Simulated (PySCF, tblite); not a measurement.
**C₆H₆BBrO₂: geometry, infrared bands and NMR shifts**

Aim: predict the infrared bands and NMR shifts of C₆H₆BBrO₂ (`OB(Br)Oc1ccccc1`).

The runs use tblite 0.8.0 and PySCF 2.14.0, with density-fitted response routines of our own; the level of theory stands in each step. All values are computed, except where a source is named. Atoms are numbered from 0 throughout.

## Step 1: The starting structure

16 atoms, charge 0, multiplicity 1; geometry from: force field or distance geometry start.

Bonds of the start (Å): O0–B1 1.45, B1–Br2 2.02, B1–O3 1.49, O3–C4 1.40, C4–C5 1.41, C5–C6 1.40, C6–C7 1.39, C7–C8 1.41, C8–C9 1.39, C9–C4 1.40, O0–H10 0.99, C5–H11 1.08, C6–H12 1.08, C7–H13 1.08, C8–H14 1.08, C9–H15 1.08.

## Step 2: Optimising the geometry with GFN2-xTB

Job settings and geometry (Å):

```
{"job": {"kind": "relax", "xc": "GFN2-xTB", "basis": "xTB"}, "charge": 0, "multiplicity": 1}
O      2.998500     0.443200    -0.405000
B      2.654400    -0.840400     0.186200
Br     4.146100    -2.101500     0.692000
O      1.244300    -1.314400     0.266100
C      0.095900    -0.539300     0.096600
C      0.068700     0.848300     0.340300
C     -1.101800     1.583700     0.145200
C     -2.257500     0.943300    -0.284100
C     -2.248100    -0.441500    -0.523200
C     -1.083500    -1.174200    -0.326200
H      3.063100     0.257000    -1.375300
H      0.943500     1.360000     0.719500
H     -1.120900     2.646100     0.356400
H     -3.169000     1.505500    -0.439200
H     -3.158000    -0.928200    -0.854100
H     -1.083300    -2.238800    -0.502800
```

On the command line:

```console
$ OMP_NUM_THREADS=1 python probes_run.py task.json out
```

One launch serves the whole session: the jobs run in the order shown.

What it wrote:

```text
step      E/eV     max force
  0    -800.87662    3.229
  1    -801.24486    2.011
  2    -801.42658    3.502
  3    -801.53344    1.029
  4    -801.57645    0.821
  5    -801.64111    0.745
  6    -801.65807    0.511
  7    -801.70743    0.426
  8    -801.72102    0.409
  9    -801.73936    0.385
 10    -801.74988    0.316
 11    -801.75715    0.186
 12    -801.76117    0.199
 13    -801.76582    0.249
 14    -801.77259    0.332
 15    -801.78293    0.500
 16    -801.79789    0.584
 17    -801.83138    0.643
 18    -801.87868    1.129
 19    -801.77016    3.706
 20    -801.89361    1.741
 21    -801.94702    1.288
 22    -802.00645    0.324
 23    -802.02570    0.310
 24    -802.05100    0.363
 25    -802.05890    0.170
 26    -802.06417    0.128
 27    -802.06618    0.083
 28    -802.06728    0.079
 29    -802.06826    0.093
 30    -802.06940    0.116
 31    -802.07051    0.104
 32    -802.07154    0.079
 33    -802.07254    0.097
 34    -802.07353    0.109
 35    -802.07440    0.095
 36    -802.07510    0.068
 37    -802.07571    0.053
 38    -802.07620    0.050
 39    -802.07649    0.044
 40    -802.07665    0.034
 41    -802.07682    0.031
 42    -802.07705    0.038
 43    -802.07728    0.047
 44    -802.07745    0.034
 45    -802.07758    0.033
 46    -802.07775    0.037
 47    -802.07797    0.041
 48    -802.07822    0.046
 49    -802.07841    0.039
 50    -802.07856    0.035
 51    -802.07875    0.034
 52    -802.07903    0.043
 53    -802.07938    0.050
 54    -802.07977    0.046
 55    -802.08014    0.041
 56    -802.08045    0.043
 57    -802.08066    0.041
 58    -802.08078    0.026
 59    -802.08086    0.029
 60    -802.08094    0.027
 61    -802.08101    0.023
 62    -802.08106    0.017
 63    -802.08109    0.013
 64    -802.08113    0.015
 65    -802.08117    0.017
 66    -802.08121    0.016
 67    -802.08124    0.010
 68    -802.08125    0.012
 69    -802.08128    0.015
 70    -802.08134    0.027
 71    -802.08143    0.035
 72    -802.08155    0.032
 73    -802.08167    0.036
 74    -802.08181    0.040
 75    -802.08198    0.038
 76    -802.08221    0.044
 77    -802.08250    0.038
 78    -802.08284    0.050
 79    -802.08320    0.051
 80    -802.08351    0.037
 81    -802.08368    0.035
 82    -802.08377    0.025
 83    -802.08385    0.024
 84    -802.08395    0.033
 85    -802.08409    0.031
 86    -802.08421    0.031
 87    -802.08427    0.022
 88    -802.08430    0.024
 89    -802.08435    0.024
 90    -802.08448    0.024
 91    -802.08465    0.034
 92    -802.08490    0.045
 93    -802.08514    0.041
 94    -802.08538    0.037
 95    -802.08560    0.044
 96    -802.08580    0.051
 97    -802.08614    0.049
 98    -802.08681    0.082
 99    -802.08736    0.070
100    -802.08795    0.103
101    -802.08821    0.033
102    -802.08843    0.046
103    -802.08861    0.053
104    -802.08896    0.047
105    -802.08945    0.044
106    -802.09008    0.043
107    -802.08927    0.225
108    -802.09063    0.092
109    -802.09081    0.056
110    -802.09106    0.107
111    -802.09136    0.050
112    -802.09184    0.029
113    -802.09223    0.030
114    -802.09233    0.048
115    -802.09238    0.021
116    -802.09247    0.018
117    -802.09254    0.026
118    -802.09261    0.025
119    -802.09267    0.028
120    -802.09275    0.030
121    -802.09283    0.036
122    -802.09294    0.046
123    -802.09307    0.044
124    -802.09323    0.054
125    -802.09337    0.028
126    -802.09345    0.059
127    -802.09355    0.025
128    -802.09360    0.019
129    -802.09367    0.025
130    -802.09372    0.016
131    -802.09377    0.022
132    -802.09381    0.018
133    -802.09384    0.020
134    -802.09387    0.020
135    -802.09390    0.012
136    -802.09391    0.016
137    -802.09393    0.008
```

Step by step: (not every step is listed)

```
step  energy from step 0 (eV)  largest force (eV/Å)
   0                   0.0000                3.2294
   1                  -0.3682                2.0107
   2                  -0.5500                3.5015
   3                  -0.6568                1.0285
   4                  -0.6998                0.8206
   5                  -0.7645                0.7446
   6                  -0.7814                0.5106
   7                  -0.8308                0.4258
   8                  -0.8444                0.4086
  20                  -1.0170                1.7413
  32                  -1.1949                0.0793
  44                  -1.2008                0.0336
  56                  -1.2038                0.0431
  68                  -1.2046                0.0115
  80                  -1.2069                0.0371
  92                  -1.2083                0.0447
 104                  -1.2123                0.0471
 116                  -1.2159                0.0184
 128                  -1.2170                0.0193
 132                  -1.2172                0.0181
 133                  -1.2172                0.0198
 134                  -1.2173                0.0201
 135                  -1.2173                0.0119
 136                  -1.2173                0.0157
 137                  -1.2173                0.0078
```

Distances of close pairs at the start and the end, largest changes first:

```
  bond  before (Å)  after (Å)  change (Å)
 B1–O3       1.490      1.330      -0.159
 O0–B1       1.454      1.343      -0.112
B1–Br2       2.018      1.912      -0.106
O0–H10       0.990      0.958      -0.032
 C4–C5       1.409      1.388      -0.022
 C7–C8       1.405      1.385      -0.020
 O3–C4       1.396      1.376      -0.020
 C4–C9       1.405      1.391      -0.014
```

The next job starts from the end point, and lists it.

## Step 3: Harmonic vibrations with GFN2-xTB

Job settings and geometry (Å):

```
{"job": {"kind": "ir", "xc": "GFN2-xTB", "basis": "xTB"}, "charge": 0, "multiplicity": 1}
O      3.022480     0.389673     0.008207
B      2.530671    -0.857291    -0.068782
Br     3.709994    -2.361611    -0.098837
O      1.245912    -1.196969    -0.133019
C      0.085716    -0.456750    -0.137804
C      0.065632     0.927505    -0.044345
C     -1.149956     1.589866    -0.055893
C     -2.335568     0.883599    -0.160146
C     -2.308346    -0.498271    -0.253564
C     -1.102036    -1.172489    -0.242200
H      3.971150     0.514840     0.048861
H      0.991521     1.474177     0.034837
H     -1.166443     2.667041     0.016829
H     -3.278512     1.408841    -0.170514
H     -3.229668    -1.055020    -0.336732
H     -1.060146    -2.248198    -0.314494
```

What it wrote:

```text
mode    cm-1     km/mol
  1      17.0      2.73
  2      65.7      0.05
  3      98.9      1.77
  4     192.1      3.64
  5     238.6      0.08
  6     280.3     11.16
  7     356.8      3.08
  8     375.6      0.04
  9     466.7     43.85
 10     507.4     75.59
 11     518.9     10.70
 12     527.2    113.01
 13     581.7      0.43
 14     655.2      5.02
 15     655.9      8.82
 16     766.4     52.87
 17     781.5     25.27
 18     873.7      0.01
 19     896.4      2.54
 20     926.6    196.00
 21     926.9      2.62
 22     930.3      0.02
 23     983.0     18.23
 24    1067.4    313.15
 25    1078.6      0.03
 26    1114.8      3.87
 27    1178.2      8.34
 28    1184.5     27.78
 29    1222.4    142.26
 30    1276.0      9.74
 31    1317.7     31.24
 32    1368.1    845.69
 33    1439.6      4.37
 34    1467.6    143.96
 35    1590.3      9.42
 36    1597.0     33.12
 37    3083.5      0.47
 38    3087.4     24.31
 39    3098.3     57.08
 40    3105.6     16.65
 41    3118.8      8.23
 42    3611.8     42.22
```

Which atoms move in the most intense modes:

```
cm⁻¹  km/mol                                 atoms
 507    75.6             B1 36 %, O3 16 %, C4 16 %
 527   113.0                              H10 86 %
 927   196.0                     H10 67 %, O3 12 %
1067   313.1             B1 42 %, O0 23 %, O3 12 %
1222   142.3  C4 34 %, H14 15 %, B1 10 %, H12 10 %
1368   845.7                      B1 56 %, O3 25 %
1468   144.0    C4 18 %, C8 12 %, C9 12 %, C6 11 %
3098    57.1          H13 52 %, H12 17 %, H15 14 %
```

## Step 4: Shielding tensors: PBE0/pcSseg-1

Settings changed since step 3:

```diff
@@ -1,2 +1,2 @@
-{"job": {"kind": "ir", "xc": "GFN2-xTB", "basis": "xTB"}, "charge": 0, "multiplicity": 1}
+{"job": {"kind": "nmr", "xc": "PBE0", "basis": "pcSseg-1"}, "charge": 0, "multiplicity": 1}
 O      3.022480     0.389673     0.008207
```

Level: GIAO PBE0/pcSseg-1 NMR shielding, non-relativistic, gas phase.

What it wrote:

```text
coarse grid: 68784 points
cycle   1  E = -2980.6271098905  dE =  7.228e-01  |g| = 1.057e+00  |ddm| = 4.073e+00
cycle   2  E = -2980.5362776359  dE =  9.083e-02  |g| = 1.151e+00  |ddm| = 1.243e+00
cycle   3  E = -2980.7507883424  dE = -2.145e-01  |g| = 2.118e-01  |ddm| = 7.898e-01
cycle   4  E = -2980.7581449670  dE = -7.357e-03  |g| = 5.194e-02  |ddm| = 1.548e-01
cycle   5  E = -2980.7586840774  dE = -5.391e-04  |g| = 1.553e-02  |ddm| = 5.449e-02
cycle   6  E = -2980.7587296825  dE = -4.561e-05  |g| = 5.623e-03  |ddm| = 1.543e-02
cycle   7  E = -2980.7587373519  dE = -7.669e-06  |g| = 1.248e-03  |ddm| = 6.170e-03
final grid: 146184 points
cycle   8  E = -2980.7587570973  dE =  7.274e-07  |g| = 2.116e-03  |ddm| = 3.683e-03
cycle   9  E = -2980.7587543953  dE =  2.702e-06  |g| = 3.825e-03  |ddm| = 5.618e-03
cycle  10  E = -2980.7587582595  dE = -3.864e-06  |g| = 2.343e-04  |ddm| = 3.664e-03
cycle  11  E = -2980.7587582716  dE = -1.214e-08  |g| = 2.217e-05  |ddm| = 1.903e-04
cycle  12  E = -2980.7587582717  dE = -9.913e-11  |g| = 6.750e-06  |ddm| = 2.209e-05
converged SCF energy = -2980.7587582717

GIAO shielding tensors (ppm)
atom      isotropic    diamagn.    paramagn.     s11        s22        s33       span
  0 O      185.884     389.048    -203.164     72.460    233.212    251.981    179.521
  1 B       77.250     193.138    -115.888     71.462     78.283     82.004     10.542
  2 Br    2496.502    3124.264    -627.761   2239.820   2336.691   2912.996    673.177
  3 O      156.945     394.957    -238.012     53.888    153.401    263.547    209.659
  4 C       26.628     250.723    -224.095    -68.118     40.060    107.942    176.060
  5 C       62.838     256.194    -193.355    -23.932     40.625    171.822    195.755
  6 C       52.070     253.161    -201.092    -57.913     38.193    175.929    233.842
  7 C       57.492     253.510    -196.018    -50.265     42.726    180.016    230.281
  8 C       51.799     253.616    -201.817    -57.915     37.425    175.888    233.803
  9 C       60.764     251.607    -190.843    -28.750     46.103    164.939    193.689
 10 H       26.429      28.771      -2.342     19.732     24.789     34.765     15.033
 11 H       23.425      33.082      -9.657     17.170     22.808     30.298     13.128
 12 H       24.057      30.441      -6.384     20.452     24.468     27.250      6.798
 13 H       24.328      29.411      -5.083     20.970     25.282     26.731      5.761
 14 H       24.057      29.408      -5.351     20.567     24.633     26.970      6.403
 15 H       24.265      31.174      -6.908     20.143     23.799     28.853      8.710
```

Wall time 93 s (1 thread of Arm Neoverse N1, shared host); peak memory 1.1 GiB.

The references, computed at this level on geometries of the same kind, shield at (ppm): 1H TMS 31.72, 13C TMS 186.9, 17O H2O 336.1, 11B BF3·OEt2 100.1, 79Br HBr 2622. Their shielding less the atom's gives the shift. The references are single molecules in the gas phase, so shifts against H2O, NH3, PH3, H3PO4 or CFCl3 are not on the usual liquid scales and can be off by tens of ppm. Atoms listed in one row are averaged.

```
   atoms                        environment  σ (ppm)  δ (ppm)  δ scaled to CDCl3
      C4     aromatic carbon bearing oxygen     26.6    160.3              154.5
  C6, C8                        aromatic CH     51.9    135.0              129.8
      C7                        aromatic CH     57.5    129.4              124.4
  C5, C9                        aromatic CH     61.8    125.1              120.2
H11, H15         hydrogen on an aromatic CH    23.85     7.87               7.53
H12, H14         hydrogen on an aromatic CH    24.06     7.66               7.33
     H13         hydrogen on an aromatic CH    24.33     7.39               7.07
     H10  hydrogen on an oxygen bonded to B    26.43     5.29                  –
      O3              oxygen bonded to C, B    156.9    179.1                  –
      O0              oxygen bonded to B, H    185.9    150.2                  –
      B1            boron bonded to Br, 2 O     77.2     22.8                  –
     Br2                bromine bonded to B     2497      126                  –
```

The scaled column applies a straight-line fit of computed shieldings to shifts measured in CDCl3, with any fitted terms for Cl, Br or S neighbours (root-mean-square error 0.16 ppm for H, 1.9 ppm for C).

The run also stored atomic charges by several schemes (e):

```
 atoms  Mulliken    IAO  Hirshfeld  ESP fit
    O0     -0.40  -0.54      -0.23    -0.51
    B1      0.61   0.41       0.24     0.42
   Br2     -0.30  -0.09      -0.11    -0.17
    O3     -0.48  -0.35      -0.15    -0.45
    C4      0.22   0.20       0.08     0.70
C5, C9     -0.09  -0.18      -0.06    -0.42
C6, C8     -0.07  -0.14      -0.04    -0.04
    C7     -0.08  -0.16      -0.05    -0.30
```

Mayer bond orders: O0–B1 1.23, B1–Br2 0.99, B1–O3 1.20, O3–C4 0.83, C4–C5 1.42, C5–C6 1.43, C6–C7 1.44, C7–C8 1.43, C8–C9 1.44, C9–C4 1.41.

Ring of atoms C4, C5, C6, C7, C8, C9: NICS(0) -9.8, NICS(1) -11.3, NICS(1)zz -27.9 ppm (means of both faces).

The fields below are evaluated on a grid from the run's orbitals.

Frontier orbitals at PBE0/pcSseg-1, with the share of their density that lies nearest to each atom:

```
orbital  energy (eV)                                                  lies on
   HOMO        -7.06   C4, C7 about 22 % each; O3 11 %; C5, C9 about 9 % each
   LUMO        -0.42  C5, C8 about 18 % each; C4, C7 about 13 % each; B1 10 %
```

ELF in a plane through or near 16 of the atoms.

Ten even steps from ' ' (0.00) to '@' (1.00):
```
                                                        
                                                        
                                                        
                                %%@@%%                  
                      ..==..  --@@@@@@--                
          ....  ::..  ++@@##  --@@@@@@::                
        ##%%%%++##**  ++@@@@====##%%**  ..++--          
        ##@@@@####%%..==@@@@++%%**::**--%%@@@@==        
        ..**%%++::**..  ++--++##++%%**++@@@@@@##        
    ..::    ..**##--....==%%%%::..==..::%%@@@@==        
    ==****----::%%..##**==----::  ++@@##--::..          
  ..**%%%%++**%%..**====##::%%**##==##++--              
  ..**%%::##++##====%%%%==::++++++##==@@@@%%::          
  ..++##::**==**--..##%%..  ##++++==**@@@@@@==          
    ::++##**##%%==  ..--  ==@@@@##  ..@@@@%%..          
    ..--**%%%%##==        ##@@@@%%    ==**..            
        ::==++==..        ::@@@@==                      
                                                        
                                                        
                                                        
```
The map spans 13.4 Å across and 10.0 Å up, centred on the molecule. Atoms in the plane (x, y in Å): O0 (-2.9, 1.0), B1 (-2.7, -0.3), Br2 (-4.1, -1.6), O3 (-1.5, -0.9), C4 (-0.2, -0.4), C5 (0.1, 0.9), C6 (1.4, 1.3), C7 (2.5, 0.4), C8 (2.2, -0.9), C9 (0.9, -1.4), H10 (-3.8, 1.3), H11 (-0.7, 1.6), H12 (1.7, 2.4), H13 (3.5, 0.7), H14 (3.0, -1.7), H15 (0.6, -2.4).

On the surface of density 0.002 e/bohr³ the electrostatic potential runs from -0.87 V near O3 to 2.56 V near H10.

## Step 5: Summary of results

| quantity | value |
| --- | --- |
| strongest single infrared mode (GFN2-xTB) | 1368 cm⁻¹, 846 km/mol |
| zero-point energy (GFN2-xTB) | 69.5 kcal/mol |
| 13C shifts against TMS (PBE0/pcSseg-1, means over atoms taken as alike) | 160.3, 135.0, 129.4, 125.1 ppm |
| 1H shifts against TMS (PBE0/pcSseg-1, means over atoms taken as alike) | 7.87, 7.66, 7.39, 5.29 ppm |
| 17O shifts against H2O (PBE0/pcSseg-1) | 179.1, 150.2 ppm |
| 11B shifts against BF3·OEt2 (PBE0/pcSseg-1) | 22.8 ppm |
| 79Br shifts against HBr (PBE0/pcSseg-1) | 126 ppm |
| surface potential, least and greatest | -0.87 V and 2.56 V |

**Reading.** The optimisation took 137 steps and gained 1.217 eV; among the close pairs (by a distance rule), B1–O3 changed most, from 1.490 to 1.330 Å. All 42 modes are real, so the xTB geometry is a minimum. The strongest single mode, at 1368 cm⁻¹, moves mainly B1. Unscaled tight-binding wavenumbers are off by several per cent, some by more. Its intensities can rank the bands wrongly. At PBE0/pcSseg-1: Shielding is most anisotropic at Br2 (span 673 ppm, paramagnetic term -628 ppm). NICS(1)zz of -28 ppm above the planar ring from C4 marks a diatropic (aromatic) ring current. At PBE0/pcSseg-1, counted by nearest atom on the grid, the HOMO lies on C4, C7 about 22 % each; O3 11 %, the LUMO on C5, C8 about 18 % each; C4, C7 about 13 % each. Spin-orbit coupling is left out, which matters for shieldings and couplings at and beside the heavy atoms.
